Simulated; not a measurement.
# 64-atom supercell of rocksalt BaS

What do PBEsol, HSE06 and r²SCAN give for the perfect crystal in this cell, and at what cost?

Method: density functional theory, PAW datasets, plane waves.

## 1. Starting point

64 atoms (32 S, 32 Ba); a = 12.664 Å, b = 12.664 Å, c = 12.664 Å, α = 90.00°, β = 90.00°, γ = 90.00°.

The runs, in order: (2) PBEsol single point at the single k point (¼, ¼, ¼), on 1 × NVIDIA GB300 Max-Q with 8 threads of Arm Neoverse-V2; (3) HSE06 single point at the single k point (¼, ¼, ¼), on 1 × NVIDIA GB300 Max-Q with 8 threads of Arm Neoverse-V2; (4) r²SCAN single point at the single k point (¼, ¼, ¼), on 1 × NVIDIA GB300 Max-Q with 8 threads of Arm Neoverse-V2.

## 2. PBEsol single point

File in.yaml:

```yaml
crystal:
  lattice:
    - [12.664126, 0.000000, 0.000000]
    - [0.000000, 12.664126, 0.000000]
    - [0.000000, 0.000000, 12.664126]
  atoms:
    - { symbol: S, position: [0.250000, 0.000000, 0.000000] }
    - { symbol: S, position: [0.250000, 0.000000, 0.500000] }
    - { symbol: S, position: [0.250000, 0.500000, 0.000000] }
    - { symbol: S, position: [0.250000, 0.500000, 0.500000] }
    - { symbol: S, position: [0.750000, 0.000000, 0.000000] }
    - { symbol: S, position: [0.750000, 0.000000, 0.500000] }
    - { symbol: S, position: [0.750000, 0.500000, 0.000000] }
    - { symbol: S, position: [0.750000, 0.500000, 0.500000] }
    - { symbol: S, position: [0.000000, 0.250000, 0.000000] }
    - { symbol: S, position: [0.000000, 0.250000, 0.500000] }
    - { symbol: S, position: [0.000000, 0.750000, 0.000000] }
    - { symbol: S, position: [0.000000, 0.750000, 0.500000] }
    - { symbol: S, position: [0.500000, 0.250000, 0.000000] }
    - { symbol: S, position: [0.500000, 0.250000, 0.500000] }
    - { symbol: S, position: [0.500000, 0.750000, 0.000000] }
    - { symbol: S, position: [0.500000, 0.750000, 0.500000] }
    - { symbol: S, position: [0.000000, 0.000000, 0.250000] }
    - { symbol: S, position: [0.000000, 0.000000, 0.750000] }
    - { symbol: S, position: [0.000000, 0.500000, 0.250000] }
    - { symbol: S, position: [0.000000, 0.500000, 0.750000] }
    - { symbol: S, position: [0.500000, 0.000000, 0.250000] }
    - { symbol: S, position: [0.500000, 0.000000, 0.750000] }
    - { symbol: S, position: [0.500000, 0.500000, 0.250000] }
    - { symbol: S, position: [0.500000, 0.500000, 0.750000] }
    - { symbol: S, position: [0.250000, 0.250000, 0.250000] }
    - { symbol: S, position: [0.250000, 0.250000, 0.750000] }
    - { symbol: S, position: [0.250000, 0.750000, 0.250000] }
    - { symbol: S, position: [0.250000, 0.750000, 0.750000] }
    - { symbol: S, position: [0.750000, 0.250000, 0.250000] }
    - { symbol: S, position: [0.750000, 0.250000, 0.750000] }
    - { symbol: S, position: [0.750000, 0.750000, 0.250000] }
    - { symbol: S, position: [0.750000, 0.750000, 0.750000] }
    - { symbol: Ba, position: [0.000000, 0.000000, 0.000000] }
    - { symbol: Ba, position: [0.000000, 0.000000, 0.500000] }
    - { symbol: Ba, position: [0.000000, 0.500000, 0.000000] }
    - { symbol: Ba, position: [0.000000, 0.500000, 0.500000] }
    - { symbol: Ba, position: [0.500000, 0.000000, 0.000000] }
    - { symbol: Ba, position: [0.500000, 0.000000, 0.500000] }
    - { symbol: Ba, position: [0.500000, 0.500000, 0.000000] }
    - { symbol: Ba, position: [0.500000, 0.500000, 0.500000] }
    - { symbol: Ba, position: [0.250000, 0.250000, 0.000000] }
    - { symbol: Ba, position: [0.250000, 0.250000, 0.500000] }
    - { symbol: Ba, position: [0.250000, 0.750000, 0.000000] }
    - { symbol: Ba, position: [0.250000, 0.750000, 0.500000] }
    - { symbol: Ba, position: [0.750000, 0.250000, 0.000000] }
    - { symbol: Ba, position: [0.750000, 0.250000, 0.500000] }
    - { symbol: Ba, position: [0.750000, 0.750000, 0.000000] }
    - { symbol: Ba, position: [0.750000, 0.750000, 0.500000] }
    - { symbol: Ba, position: [0.250000, 0.000000, 0.250000] }
    - { symbol: Ba, position: [0.250000, 0.000000, 0.750000] }
    - { symbol: Ba, position: [0.250000, 0.500000, 0.250000] }
    - { symbol: Ba, position: [0.250000, 0.500000, 0.750000] }
    - { symbol: Ba, position: [0.750000, 0.000000, 0.250000] }
    - { symbol: Ba, position: [0.750000, 0.000000, 0.750000] }
    - { symbol: Ba, position: [0.750000, 0.500000, 0.250000] }
    - { symbol: Ba, position: [0.750000, 0.500000, 0.750000] }
    - { symbol: Ba, position: [0.000000, 0.250000, 0.250000] }
    - { symbol: Ba, position: [0.000000, 0.250000, 0.750000] }
    - { symbol: Ba, position: [0.000000, 0.750000, 0.250000] }
    - { symbol: Ba, position: [0.000000, 0.750000, 0.750000] }
    - { symbol: Ba, position: [0.500000, 0.250000, 0.250000] }
    - { symbol: Ba, position: [0.500000, 0.250000, 0.750000] }
    - { symbol: Ba, position: [0.500000, 0.750000, 0.250000] }
    - { symbol: Ba, position: [0.500000, 0.750000, 0.750000] }
  symmetry: { detect: false }
kpoints:
  mp_grid: { grid: [1, 1, 1], shift: [0.25, 0.25, 0.25] }
hamiltonian:
  xc: pbesol
scf:
  occupations: { method: fermi_dirac, width: 0.01 }
output:
  forces: true
  eigenvalues: true
  stress: true
  populations: true
  eigenstates: { kpoints: [[0.25, 0.25, 0.25]], e_range: [-6.0, 6.0], localisation: true }
```

The run is started by

```sh
$ dft run in.yaml --threads 8 --pin off --max-ram 118750MiB --runs-dir r --events-out ev --progress --plain --backend cuda --devices 0,
```

From the report of the run (the log itself wasn't saved):

```
                   item            value
            plane waves            39607
               k points                1
                  bands              320
              electrons              512
         SCF iterations                7
       free energy (eV)     -216057.5749
E at zero smearing (eV)     -216057.5749
      Fermi energy (eV)            7.030
   largest force (eV/Å)  0.000 on atom 1
         pressure (GPa)            -0.02
```

Wall time 13 s (1 × NVIDIA GB300 Max-Q with 8 threads of Arm Neoverse-V2, shared host); peak host memory 3.6 GiB.

Top filled level 5.718 eV, lowest empty level 8.345 eV: 2.63 eV apart at the single k point (¼, ¼, ¼).

Frontier states and how far they spread:

```
level (eV)  spin  filling  atoms sharing it  main element  its share  largest atom
     -0.05  both     2.00              32.9             S       0.88             –
     -0.05  both     2.00              40.8             S       0.88             –
     -0.05  both     2.00              32.8             S       0.88             –
      0.00  both     2.00              39.3             S       0.90             –
      0.00  both     2.00              39.3             S       0.90             –
      2.63  both     0.00              61.8            Ba       0.59             –
      2.63  both     0.00              61.8            Ba       0.59             –
      2.63  both     0.00              61.8            Ba       0.59             –
```

## 3. HSE06 on the same atoms

in.yaml: that of step 2 with these lines changed.

```diff
@@ -74,3 +74,3 @@
 hamiltonian:
-  xc: pbesol
+  xc: hse06
 scf:
@@ -80,3 +80,2 @@
   eigenvalues: true
-  stress: true
   populations: true
```

The run is started by

```sh
$ dft run in.yaml --threads 8 --pin off --max-ram 118750MiB --runs-dir r --events-out ev --progress --plain --backend cuda --devices 0,
```

Only the run's report was kept, not its log:

```csv
item,value
plane waves,39607
k points,1
bands,320
electrons,512
SCF iterations,16
outer exchange loops,2
free energy (eV),-219566.7467
E at zero smearing (eV),-219566.7467
Fermi energy (eV),7.011
largest force (eV/Å),0.000 on atom 1
```

It took 60 s on 1 × NVIDIA GB300 Max-Q with 8 threads of Arm Neoverse-V2, shared host; peak host memory 5.7 GiB.

At the single k point (¼, ¼, ¼) the filled levels end at 5.168 eV and the empty ones begin at 8.857 eV, a spacing of 3.69 eV.

The states next to the gap (eigenstates.tsv), from the top filled level:

| level (eV) | spin | filling | atoms sharing it | main element | its share | largest atom |
| --- | --- | --- | --- | --- | --- | --- |
| -0.06 | both | 2.00 | 31.2 | S | 0.88 | – |
| -0.06 | both | 2.00 | 32.5 | S | 0.88 | – |
| -0.06 | both | 2.00 | 35.5 | S | 0.88 | – |
| 0.00 | both | 2.00 | 38.9 | S | 0.90 | – |
| 0.00 | both | 2.00 | 38.9 | S | 0.90 | – |
| 3.69 | both | 0.00 | 61.7 | Ba | 0.60 | – |
| 3.69 | both | 0.00 | 61.7 | Ba | 0.60 | – |
| 3.69 | both | 0.00 | 61.7 | Ba | 0.60 | – |

## 4. Single point with r²SCAN

in.yaml: that of step 3 with these lines changed.

```diff
@@ -74,3 +74,3 @@
 hamiltonian:
-  xc: hse06
+  xc: r2scan
 scf:
```

The run is started by

```sh
$ dft run in.yaml --threads 8 --pin off --max-ram 118750MiB --runs-dir r --events-out ev --progress --plain --backend cuda --devices 0,
```

From the report of the run (the log itself wasn't saved):

```
                   item            value
            plane waves            51627
               k points                1
                  bands              320
              electrons              512
         SCF iterations                7
       free energy (eV)     -220003.6522
E at zero smearing (eV)     -220003.6522
      Fermi energy (eV)            7.152
   largest force (eV/Å)  0.000 on atom 1
```

Run time: 16 s. Hardware: 1 × NVIDIA GB300 Max-Q with 8 threads of Arm Neoverse-V2, shared host; peak host memory 6.1 GiB.

Spacing of the frontier levels at the single k point (¼, ¼, ¼): 3.09 eV (5.606 to 8.701 eV).

The states next to the gap (eigenstates.tsv), from the top filled level:

```
level (eV)  spin  filling  atoms sharing it  main element  its share  largest atom
     -0.05  both     2.00              30.6             S       0.88             –
     -0.05  both     2.00              32.2             S       0.88             –
     -0.05  both     2.00              32.9             S       0.88             –
      0.00  both     2.00              38.9             S       0.90             –
      0.00  both     2.00              38.9             S       0.90             –
      3.09  both     0.00              61.6            Ba       0.60             –
      3.09  both     0.00              61.6            Ba       0.60             –
      3.09  both     0.00              61.6            Ba       0.60             –
```

## 5. Results

```
 level        time  top filled to lowest empty (eV)  energy (eV/atom)  pressure (GPa)
PBEsol  13 s (GPU)                             2.63        -3375.8996           -0.02
 HSE06  60 s (GPU)                             3.69        -3430.7304               -
r²SCAN  16 s (GPU)                             3.09        -3437.5571               -
```

**In words.** At the same k points, PBEsol gives a spacing 1.06 eV smaller and r²SCAN gives a spacing 0.59 eV smaller than the 3.69 eV of HSE06. The price of HSE06 is about 4.5 times the time of PBEsol here. With one k point the spacing samples only the states that fold onto it, so it can exceed the gap over the zone.
